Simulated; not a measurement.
# TeI3: a trial structure relaxed

Where does TeI3 go from the start given, Cu3Au (L1_2) type (Pm-3m, No. 221)?

Program: an electronic-structure code. Level of theory: DFT PBE, scalar-relativistic, plane waves, PAW. These are calculated values, not measurements.

### 1 Starting point

Symmetry: Pm-3m, No. 221, cubic system. Conventional cell: a = 5.392 Å, b = 5.392 Å, c = 5.392 Å, α = 90.00°, β = 90.00°, γ = 90.00°. Te (site symmetry m-3m) is surrounded by 12 I at 3.81 Å. I (site symmetry 4/mmm) has 4 Te at 3.81 Å and 8 I at 3.81 Å as nearest neighbours.

Structure file:

```xyz
4
Lattice="5.3920 0.0000 0.0000 0.0000 5.3920 0.0000 0.0000 0.0000 5.3920" Properties=species:S:1:pos:R:3 pbc="T T T"
Te    0.0000    0.0000    0.0000
I     0.0000    2.6960    2.6960
I     2.6960    0.0000    2.6960
I     2.6960    2.6960    0.0000
```

This is candidate A: Cu3Au (L1_2) type (Pm-3m, No. 221).

### 2 A first look at the start (candidate A)

input.yaml reads:

```yaml
crystal:
  lattice:
    - [5.3919973224, 0.0, 0.0]
    - [0.0, 5.3919973224, 0.0]
    - [0.0, 0.0, 5.3919973224]
  atoms:
    - { symbol: Te, position: [0.0, 0.0, 0.0] }
    - { symbol: I, position: [0.0, 0.5, 0.5] }
    - { symbol: I, position: [0.5, 0.0, 0.5] }
    - { symbol: I, position: [0.5, 0.5, 0.0] }
basis:
  ecutwfc: 420
kpoints:
  mp_grid: { grid: [4, 4, 4] }
hamiltonian:
  xc: pbe
scf:
  occupations: { method: gaussian, width: 0.1 }
  lower_state_search: "off"
output:
  forces: true
  stress: true
  eigenvalues: true
```

Started as:

```bash
dft run input.yaml --threads 1 --pin off --max-ram 2560MiB --backend cpu --events-out ev --progress --plain --runs-dir out
```

What it wrote, cut to the lines that bear on the results:

```text
Warning: RAYON_NUM_THREADS=1 ignored (pool sized by the plan → 1); use --threads N
[...]
Pseudopotentials: kind: paw
Pseudopotential: Te, paw, valence charge 16, recommended cutoff 420 eV (normal), Te.paw
Pseudopotential: I, paw, valence charge 17, recommended cutoff 420 eV (normal), I.paw
Functional definition: PBE
[...]
Crystal: 4 atoms, lattice volume = 156.765 Å³
Basis set: ecut = 420 eV, 3071 PW (Γ), exchange–correlation on 80×80×80 points (8 copies of the dense FFT grid, shifted against one another)
Bands: 41, of which v1, the nominal top of the filled ones, is band 34 counted from 1 (33 counted from 0)
Symmetry: 48 space group operations
Space group: Pm-3m (ITA 221), of the structure as read, at distance tolerance 5.4e-5 Å
[...]
SCF converged after 6 iterations
Free energy (F): -29516.434264 eV
[...]
E sigma→0 (E₀):  -29516.417990 eV
Entropy (-TS):   -0.032547 eV (-8.137 meV/atom)
Fermi energy:    5.946823 eV
[...]
--- Forces (eV/Å), atoms counted from 1 ---
  atom   1  Te    -0.00000000    -0.00000000     0.00000000
  atom   2  I      0.00000000     0.00000000     0.00000000
  atom   3  I      0.00000000    -0.00000000     0.00000000
  atom   4  I      0.00000000     0.00000000     0.00000000
[...]
--- Stress (GPa, compression-positive) ---
       -3.356528       0.000000       0.000000
        0.000000      -3.356528       0.000000
        0.000000       0.000000      -3.356528
  P = ⅓ Tr σ = -3.3565 GPa (-33.565 kbar)
--- Band table (eV; the first three rows and the last of 10) ---
[...]
```

It took 2.3 s on 1 thread of Intel Xeon 6975P-C (Granite Rapids), shared host; peak memory 0.43 GiB.

The probe gives pressure -3.4 GPa, largest force 0.00 eV/Å, gap on this mesh none (metal). By this gap the next run takes a mesh of 10×10×10.

[end of part 1 of 3]
